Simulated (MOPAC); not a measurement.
**One shape, several levels: CHBrClN (SMILES [H]/N=C(/Cl)Br)**

Wanted: a comparison of 6 runs (MNDO, PM3, PM6, PM6-D3H4, PM6-ORG, PM7) of CHBrClN. 

The calculation is run with MOPAC 23.2.5.

4 further runs of the same task are left out: 2 that didn't finish, 2 set aside as unsound or not needed.

## 1. The molecule

The species is CHBrClN (5 atoms), meant as a singlet with charge 0. SMILES: `[H]/N=C(/Cl)Br`. Geometry: relaxed at GFN2-xTB.

Bond lengths: N1–C2 1.232 Å, C2–Cl3 1.689 Å, C2–Br4 1.967 Å, N1–H5 1.011 Å. Angles: N1–C2–Cl3 122.2°, N1–C2–Br4 125.3°, Cl3–C2–Br4 112.6°, C2–N1–H5 120.0°.

## 2. Energy and forces at MNDO (run 1)

Input file chbrcln.mop:

```
MNDO 1SCF BONDS DISP GRADIENTS AUX(PRECISION=6) THREADS=1
CHBrClN

N 0.788430 1 0.254900 1 0.670580 1
C -0.169460 1 0.200030 1 -0.101530 1
Cl -1.034930 1 1.576100 1 -0.559120 1
Br -0.867010 1 -1.440970 1 -0.932650 1
H 1.282970 1 -0.590070 1 0.922720 1
```

The run is started by

```
$ mopac chbrcln.mop
```

chbrcln.out:

```text
MOPAC v23.2.5
MNDO CALCULATION RESULTS
[...]
           Empirical Formula: C H N Cl Br  =     5 atoms
      MOLECULAR POINT GROUP   :   Cs
[...]
     SCF FIELD WAS ACHIEVED
[...]
                              SUM =         19.36355 KCAL/MOL = FINAL HEAT OF FORMATION
          TOTAL ENERGY            =      -1050.91898 EV
          ELECTRONIC ENERGY       =      -2337.97650 EV
          CORE-CORE REPULSION     =       1287.05751 EV
          COSMO AREA              =        111.64 SQUARE ANGSTROMS
          COSMO VOLUME            =         97.88 CUBIC ANGSTROMS
          GRADIENT NORM           =        150.17719          =       67.16128 PER ATOM
          IONIZATION POTENTIAL    =         11.824782 EV
          HOMO LUMO ENERGIES (EV) =        -11.825 -0.856
          NO. OF FILLED LEVELS    =         12
          MOLECULAR WEIGHT        =        142.3826         POINT GROUP:  Cs
[...]
                             CARTESIAN COORDINATES
   1    N        0.788430000     0.254900000     0.670580000
   2    C       -0.169460000     0.200030000    -0.101530000
   3   Cl       -1.034930000     1.576100000    -0.559120000
   4   Br       -0.867010000    -1.440970000    -0.932650000
   5    H        1.282970000    -0.590070000     0.922720000
           Empirical Formula: C H N Cl Br  =     5 atoms
      MOLECULAR POINT GROUP   :   Cs
[...]
              NET ATOMIC CHARGES AND DIPOLE CONTRIBUTIONS
  ATOM NO.   TYPE          CHARGE      No. of ELECS.   s-Pop       p-Pop
    1          N          -0.208736        5.2087     1.67535     3.53339
    2          C           0.159871        3.8401     1.25754     2.58259
    3         Cl          -0.008523        7.0085     1.97938     5.02914
    4         Br          -0.115954        7.1160     1.99205     5.12390
    5          H           0.173343        0.8267     0.82666
 DIPOLE           X         Y         Z       TOTAL
 POINT-CHG.     0.673     0.145     0.560     0.887
 HYBRID        -0.123    -0.835    -0.239     0.877
 SUM            0.549    -0.690     0.322     0.939
[...]
 * JOB ENDED NORMALLY *
[...]
```

It took 0.04 s on 1 thread of Arm Neoverse N1, shared host.

## 3. Energy and forces at PM3 (run 2)

Input file job.mop:

```
DISP BONDS GRADIENTS 1SCF PM3 AUX(PRECISION=6) T=10M THREADS=1
CHBrClN gradient

N      0.788430 +1     0.254900 +1     0.670580 +1
C     -0.169460 +1     0.200030 +1    -0.101530 +1
Cl    -1.034930 +1     1.576100 +1    -0.559120 +1
Br    -0.867010 +1    -1.440970 +1    -0.932650 +1
H      1.282970 +1    -0.590070 +1     0.922720 +1
```

The run is started by

```
$ mopac job.mop
```

job.out:

```text
MOPAC v23.2.5
PM3 CALCULATION RESULTS
[...]
           Empirical Formula: C H N Cl Br  =     5 atoms
      MOLECULAR POINT GROUP   :   Cs
[...]
     SCF FIELD WAS ACHIEVED
[...]
                              SUM =         20.59273 KCAL/MOL = FINAL HEAT OF FORMATION
          TOTAL ENERGY            =       -965.74555 EV
          ELECTRONIC ENERGY       =      -2238.66777 EV
          CORE-CORE REPULSION     =       1272.92222 EV
          COSMO AREA              =        111.64 SQUARE ANGSTROMS
          COSMO VOLUME            =         97.88 CUBIC ANGSTROMS
          GRADIENT NORM           =        112.40553          =       50.26928 PER ATOM
          IONIZATION POTENTIAL    =         10.601032 EV
          HOMO LUMO ENERGIES (EV) =        -10.601 -1.238
          NO. OF FILLED LEVELS    =         12
          MOLECULAR WEIGHT        =        142.3826         POINT GROUP:  Cs
[...]
                             CARTESIAN COORDINATES
   1    N        0.788430000     0.254900000     0.670580000
   2    C       -0.169460000     0.200030000    -0.101530000
   3   Cl       -1.034930000     1.576100000    -0.559120000
   4   Br       -0.867010000    -1.440970000    -0.932650000
   5    H        1.282970000    -0.590070000     0.922720000
           Empirical Formula: C H N Cl Br  =     5 atoms
      MOLECULAR POINT GROUP   :   Cs
[...]
              NET ATOMIC CHARGES AND DIPOLE CONTRIBUTIONS
  ATOM NO.   TYPE          CHARGE      No. of ELECS.   s-Pop       p-Pop
    1          N          -0.027011        5.0270     1.54056     3.48646
    2          C          -0.131920        4.1319     1.31861     2.81331
    3         Cl           0.139177        6.8608     1.97886     4.88196
    4         Br          -0.091651        7.0917     1.97273     5.11892
    5          H           0.111405        0.8886     0.88860
 DIPOLE           X         Y         Z       TOTAL
 POINT-CHG.     0.381     1.212     0.508     1.369
 HYBRID         0.115    -1.476    -0.157     1.489
 SUM            0.496    -0.264     0.351     0.663
[...]
 * JOB ENDED NORMALLY *
[...]
```

Wall time 0.04 s (1 thread of Arm Neoverse N1, shared host).

Runs 3 to 5 aren't shown in full; the table further down has their settings and results.

## 4. Energy and gradient at PM7 (run 6)

Input file job.mop:

```
PM7 1SCF DISP GRADIENTS BONDS AUX(PRECISION=9) THREADS=1
CHBrClN, PM7

N 0.788430 1 0.254900 1 0.670580 1
C -0.169460 1 0.200030 1 -0.101530 1
Cl -1.034930 1 1.576100 1 -0.559120 1
Br -0.867010 1 -1.440970 1 -0.932650 1
H 1.282970 1 -0.590070 1 0.922720 1
```

The run is started by

```
$ mopac job.mop
```

job.out:

```text
MOPAC v23.2.5
PM7 CALCULATION RESULTS
[...]
           Empirical Formula: C H N Cl Br  =     5 atoms
      MOLECULAR POINT GROUP   :   Cs
[...]
     SCF FIELD WAS ACHIEVED
[...]
                              SUM =         17.35020 KCAL/MOL = FINAL HEAT OF FORMATION
          TOTAL ENERGY            =       -811.21261 EV
          ELECTRONIC ENERGY       =      -2041.26693 EV
          CORE-CORE REPULSION     =       1230.05432 EV
          COSMO AREA              =        111.64 SQUARE ANGSTROMS
          COSMO VOLUME            =         97.88 CUBIC ANGSTROMS
          GRADIENT NORM           =         70.36570          =       31.46850 PER ATOM
          IONIZATION POTENTIAL    =         11.001648 EV
          HOMO LUMO ENERGIES (EV) =        -11.002 -1.081
          NO. OF FILLED LEVELS    =         12
          MOLECULAR WEIGHT        =        142.3826         POINT GROUP:  Cs
[...]
                             CARTESIAN COORDINATES
   1    N        0.788430000     0.254900000     0.670580000
   2    C       -0.169460000     0.200030000    -0.101530000
   3   Cl       -1.034930000     1.576100000    -0.559120000
   4   Br       -0.867010000    -1.440970000    -0.932650000
   5    H        1.282970000    -0.590070000     0.922720000
           Empirical Formula: C H N Cl Br  =     5 atoms
      MOLECULAR POINT GROUP   :   Cs
[...]
              NET ATOMIC CHARGES AND DIPOLE CONTRIBUTIONS
  ATOM NO.   TYPE          CHARGE      No. of ELECS.   s-Pop       p-Pop       d-Pop
    1          N          -0.426280        5.4263     1.69403     3.73225
    2          C           0.193231        3.8068     1.15843     2.64834
    3         Cl           0.025379        6.9746     1.98305     4.98243     0.00914
    4         Br          -0.096003        7.0960     1.96402     5.12868     0.00330
    5          H           0.303673        0.6963     0.69633
 DIPOLE           X         Y         Z       TOTAL
 POINT-CHG.     0.373    -0.340     0.241     0.560
 HYBRID         0.182    -0.791     0.012     0.812
 SUM            0.555    -1.131     0.253     1.285
[...]
 * JOB ENDED NORMALLY *
[...]
```

Wall time 0.04 s (1 thread of Arm Neoverse N1, shared host).

## 5. Overview of the runs

```tsv
run	level	heat of formation (kcal/mol)	dipole moment (D)	HOMO energy (eV)	LUMO energy (eV)	wall time
1	MNDO	19.36	0.94	-11.82	-0.86	0.04 s
2	PM3	20.59	0.66	-10.60	-1.24	0.04 s
3	PM6	15.13	0.90	-10.91	-1.42	0.04 s
4	PM6-D3H4	14.99	0.90	-10.91	-1.42	0.04 s
5	PM6-ORG	12.69	1.61	-10.58	-0.95	0.04 s
6	PM7	17.35	1.29	-11.00	-1.08	0.04 s
```

## 6. Outcome

| quantity | value |
| --- | --- |
| run 6: total energy | -29.81151 Eh |
| run 6: dipole moment | 1.29 D |
| run 6: HOMO energy | -11.00 eV |
| run 6: LUMO energy | -1.08 eV |
| run 6: HOMO–LUMO gap | 9.92 eV |
| run 6: dispersion energy | -0.62 kJ/mol |
| run 6: heat of formation at this unrelaxed shape | 17.4 kcal/mol |
| run 6: largest force on an atom | 2.282 eV/Å |

**Reading.** The dipole moment (its size) runs from 0.66 D (PM3) to 1.61 D (PM6-ORG). The HOMO–LUMO gap runs from 9.36 eV (PM3) to 10.97 eV (MNDO). Force-field and semi-empirical energies have zeros of their own, so their totals don't compare. All runs together took 0.24 s, the longest 0.04 s.
